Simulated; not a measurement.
# BiP: restoring forces

BiP is deformed so: atom 2 (P) moved by (0.030, 0.000, 0.000) Å. What stress and forces result, by LAPW, PAW and all-electron datasets made for the crystal?

Method: DFT PBE, scalar-relativistic.

1 further run of the same task is left out (set aside as unsound or not needed).

### Step 1. The structure to begin with

It takes space group F-43m (No. 216, cubic). The conventional cell has a = 6.504 Å, b = 6.504 Å, c = 6.504 Å, α = 90.00°, β = 90.00°, γ = 90.00°. Bi (site symmetry -43m) is surrounded by 4 P at 2.82 Å. P (site symmetry -43m) has 4 Bi at 2.82 Å as nearest neighbours.

Coordinates:

```xyz
2
Lattice="0.0000 3.2519 3.2519 3.2519 0.0000 3.2519 3.2519 3.2519 0.0000" Properties=species:S:1:pos:R:3 pbc="T T T"
Bi    0.0000    0.0000    0.0000
P     1.6260    1.6260    1.6260
```

Atoms are numbered in the order of the input: Bi1, P2.

### Step 2. The deformed structure

Space group F-43m before, Imm2 after.

### Step 3. Full-potential LAPW

input.yaml reads:

```yaml
crystal:
  lattice:
    - [0.0, 3.2519146124, 3.2519146124]
    - [3.2519146124, 0.0, 3.2519146124]
    - [3.2519146124, 3.2519146124, 0.0]
  atoms:
    - { symbol: Bi, position: [0.0, 0.0, 0.0] }
    - { symbol: P, position: [0.2453873328, 0.2546126672, 0.2546126672] }
kpoints:
  mp_grid: { grid: [9, 9, 9] }
scf:
  occupations: { method: fermi_dirac, width: 0.05 }
hamiltonian:
  xc: pbe
  pseudopotentials: { kind: all_electron, lapw: { basis_error: 0.001 } }
output:
  forces: true
  stress: true
  eigenvalues: true
```

The log of the run (excerpt; [...] marks lines left out):

```text
LAPW: plane waves up to 7.116 Å⁻¹, error target 1.0e-3 eV per atom; small_component_spin mean_spin; P in spheres of 1.203 Å, 13 of its electrons in bands, Dirac shells []; Bi in spheres of 1.596 Å, 37 of its electrons in bands, Dirac shells []
[...]
Pseudopotentials: kind: all_electron
Pseudopotential: Bi, LAPW, valence charge 37, Koelling and Harmon's equation, gaussian nucleus
Pseudopotential: P, LAPW, valence charge 13, Koelling and Harmon's equation, gaussian nucleus
Functional definition: PBE
[...]
Crystal: 2 atoms, lattice volume = 68.778 Å³
Basis set: ecut = 192.9398625679802 eV, 411 PW (Γ), exchange–correlation at level 2
Bands: 30, of which v1, the nominal top of the filled ones, is band 25 counted from 1 (24 counted from 0)
Symmetry: 4 space group operations
Space group: Imm2 (ITA 44), of the structure as read, at distance tolerance 4.1e-5 Å
k-points: 125 of 729 (time reversal used)
[...]
SCF iter   1: F=—  HF=-595014.700244 eV  |F-HF|=—  |Δ(HF+E_count)|=         —  Δρ=3.13e-2  dr2=1.73e0  ethr=3.45e-3  ⟨swp⟩=2.0  Hψ=23691  notcnv=0
[...]
the basis was enlarged: its passes take 4.1 MiB over the memory plan, 1 of 1 planned eigensolver slots
[...]
SCF iter   8: F=-595014.274692 eV  HF=-595014.274692 eV  |F-HF|=1.04e-7  |Δ(HF+E_count)|=   9.32e-7  Δρ=8.53e-6  dr2=7.97e-8  ethr=1.71e-9  ⟨swp⟩=3.0  Hψ=11361  notcnv=0
[...]
SCF converged after 8 iterations
Free energy (F): -595014.274692 eV
[...]
E sigma→0 (E₀):  -595014.271815 eV
Entropy (-TS):   -0.005755 eV (-2.877 meV/atom)
Fermi energy:    8.381304 eV
[...]
--- Forces (eV/Å), atoms counted from 1 ---
  atom   1  Bi     0.11680455    -0.00000000     0.00000000
  atom   2  P     -0.11681626     0.00000000    -0.00000000
[...]
--- Stress (GPa, compression-positive) ---
        0.060616       0.000000      -0.000000
        0.000000       0.069533      -0.444799
       -0.000000      -0.444799       0.069533
  P = ⅓ Tr σ = 0.0666 GPa (0.666 kbar)
--- Band table (eV; the first three rows and the last of 125) ---
[...]
```

Run time: 74 s. Hardware: 1 thread, shared host.

In short: pressure 0.07 GPa; no gap; largest force 0.117 eV/Å.

### Step 4. PAW with frozen cores

input.yaml, as its differences from that of step 3:

```diff
@@ -14,3 +14,3 @@
   xc: pbe
-  pseudopotentials: { kind: all_electron, lapw: { basis_error: 0.001 } }
+  pseudopotentials: { kind: paw }
 output:
@@ -19 +19,2 @@
   eigenvalues: true
+  efg: { contact_densities: true }
```

The log of the run (excerpt; [...] marks lines left out):

```text
Bi: output.efg is read without spin–orbit coupling, which moves field gradients at and beside such atoms by some per cent and up to a factor of two; PAW files take it under magnetization.noncollinear and magnetization.spin_orbit
[...]
Pseudopotentials: kind: paw
Pseudopotential: Bi, paw, valence charge 15, recommended cutoff 420 eV (normal)
Pseudopotential: P, paw, valence charge 5, recommended cutoff 420 eV (normal)
[... 1 set-up line as earlier in the session ...]
[...]
Crystal: 2 atoms, lattice volume = 68.778 Å³
Basis set: ecut = 420 eV, 1363 PW (Γ), exchange–correlation on 64×64×64 points (8 copies of the dense FFT grid, shifted against one another)
Bands: 14, of which v1, the nominal top of the filled ones, is band 10 counted from 1 (9 counted from 0)
[... 2 set-up lines as earlier in the session ...]
[...]
--- Forces (eV/Å), atoms counted from 1 ---
  atom   1  Bi     0.11670718     0.00000000    -0.00000000
  atom   2  P     -0.11671674    -0.00000000     0.00000000
[...]
--- Stress (GPa, compression-positive) ---
        0.049960       0.000000      -0.000000
        0.000000       0.058828      -0.444230
       -0.000000      -0.444230       0.058828
  P = ⅓ Tr σ = 0.0559 GPa (0.559 kbar)
--- PAW observables at the nuclei: V_zz in 10²¹ V/m², potentials from the cell's mean, atoms counted from 1 ---
  atom   1  Bi V_zz =    +1.676491   η = 0.8990   by run symmetry: allowed
            electrostatic potential = -17825.444159 V   contact ρ = 17906585.767526 e/Å³
  atom   2  P  V_zz =    -0.057996   η = 0.3715   by run symmetry: allowed
            electrostatic potential = -1493.811602 V   contact ρ = 16028.856739 e/Å³
--- Band table (eV; the first three rows and the last of 125) ---
  k-point 0: bands = ["-16.8447", "-16.8445", "-16.8438", "-16.8234", "-16.8232", "-6.6789", "0.0295", "4.4076", "4.5054", "4.5988", "7.0427", "7.1222", "7.2075", "10.4727"]
[...]
```

Run time: 16 s. Hardware: 1 thread, shared host.

In short: pressure 0.06 GPa; no gap; largest force 0.117 eV/Å; Vzz Bi1 1.68 (η = 0.90), P2 -0.06 (η = 0.37) (10²¹ V/m²).

### Step 5. Datasets made for this crystal

input.yaml, as its differences from that of step 4:

```diff
@@ -14,3 +14,3 @@
   xc: pbe
-  pseudopotentials: { kind: paw }
+  pseudopotentials: { kind: all_electron, datasets: crystal }
 output:
```

The log of the run (excerpt; [...] marks lines left out):

```text
[...]
Bi: output.efg is read without spin–orbit coupling, which moves field gradients at and beside such atoms by some per cent and up to a factor of two; PAW files take it under magnetization.noncollinear and magnetization.spin_orbit
[...]
[... 1 set-up line as earlier in the session ...]
Pseudopotential: Bi, paw, valence charge 15, recommended cutoff 240 eV (normal), Koelling and Harmon's equation, gaussian nucleus
Pseudopotential: P, paw, valence charge 5, recommended cutoff 240 eV (normal), Koelling and Harmon's equation, gaussian nucleus
[... 1 set-up line as earlier in the session ...]
[...]
Crystal: 2 atoms, lattice volume = 68.778 Å³
Basis set: ecut = 240 eV, 561 PW (Γ), exchange–correlation on 48×48×48 points (8 copies of the dense FFT grid, shifted against one another)
Bands: 14, of which v1, the nominal top of the filled ones, is band 10 counted from 1 (9 counted from 0)
[... 1 set-up line as earlier in the session ...]
[...]
--- Forces (eV/Å), atoms counted from 1 ---
  atom   1  Bi     0.11686106     0.00000000    -0.00000000
  atom   2  P     -0.11685474    -0.00000000     0.00000000
[...]
--- Stress (GPa, compression-positive) ---
        0.060109       0.000000      -0.000000
        0.000000       0.069033      -0.444817
       -0.000000      -0.444817       0.069033
  P = ⅓ Tr σ = 0.0661 GPa (0.661 kbar)
--- PAW observables at the nuclei: V_zz in 10²¹ V/m², potentials from the cell's mean, atoms counted from 1 ---
  atom   1  Bi V_zz =    +1.710267   η = 0.8992   by run symmetry: allowed
            electrostatic potential = -17825.367362 V   contact ρ = 17894087.652178 e/Å³
  atom   2  P  V_zz =    -0.057110   η = 0.3635   by run symmetry: allowed
            electrostatic potential = -1493.713677 V   contact ρ = 16041.822794 e/Å³
--- Band table (eV; the first three rows and the last of 125) ---
  k-point 0: bands = ["-14.6973", "-14.6969", "-14.6960", "-14.6759", "-14.6757", "-4.5293", "2.1788", "6.5577", "6.6555", "6.7489", "9.1930", "9.2725"]
[...]
```

It took 25 s on 1 thread, shared host.

In short: pressure 0.07 GPa; no gap; largest force 0.117 eV/Å; Vzz Bi1 1.71 (η = 0.90), P2 -0.06 (η = 0.36) (10²¹ V/m²).

### Step 6. Stress and forces compared

Stress (GPa, compression positive):

```
          method    xx    yy    zz     yz    xz    xy
            LAPW  0.06  0.07  0.07  -0.44  0.00  0.00
             PAW  0.05  0.06  0.06  -0.44  0.00  0.00
crystal datasets  0.06  0.07  0.07  -0.44  0.00  0.00
```

Forces (eV/Å):

```csv
atom,LAPW x,LAPW y,LAPW z,PAW x,PAW y,PAW z,crystal datasets x,crystal datasets y,crystal datasets z
Bi1,0.117,0.000,0.000,0.117,0.000,0.000,0.117,0.000,0.000
P2,-0.117,0.000,0.000,-0.117,0.000,0.000,-0.117,0.000,0.000
```

```
          method  pressure (GPa)  largest force (eV/Å)  Vzz Bi1 (10²¹ V/m²)  Vzz P2 (10²¹ V/m²)  SCF cycles, all passes  time
            LAPW            0.07                 0.117                    –                   –                       8  74 s
             PAW            0.06                 0.117                 1.68               -0.06                       7  16 s
crystal datasets            0.07                 0.117                 1.71               -0.06                       9  25 s
```

### Step 7. Results

```
                                 quantity                                           value
                                 pressure  LAPW 0.07, PAW 0.06, crystal datasets 0.07 GPa
largest shear or deviatoric stress (LAPW)                                        0.44 GPa
               force on P2 along the move                                     -0.117 eV/Å
```

What this shows: The force on P2 points against the move, a stiffness of 3.89 eV/Å² with all periodic images moving together. No run of the undeformed cell stands beside it, so the pressure holds what the given cell had before the change. PAW: stress within 0.01 GPa of LAPW, forces within 1 meV/Å. Crystal datasets: stress within 0.01 GPa of LAPW, forces within 1 meV/Å. Spin-orbit coupling is left out, though the cell holds Bi; in elements this heavy it can shift bands and gaps by tenths of an eV.
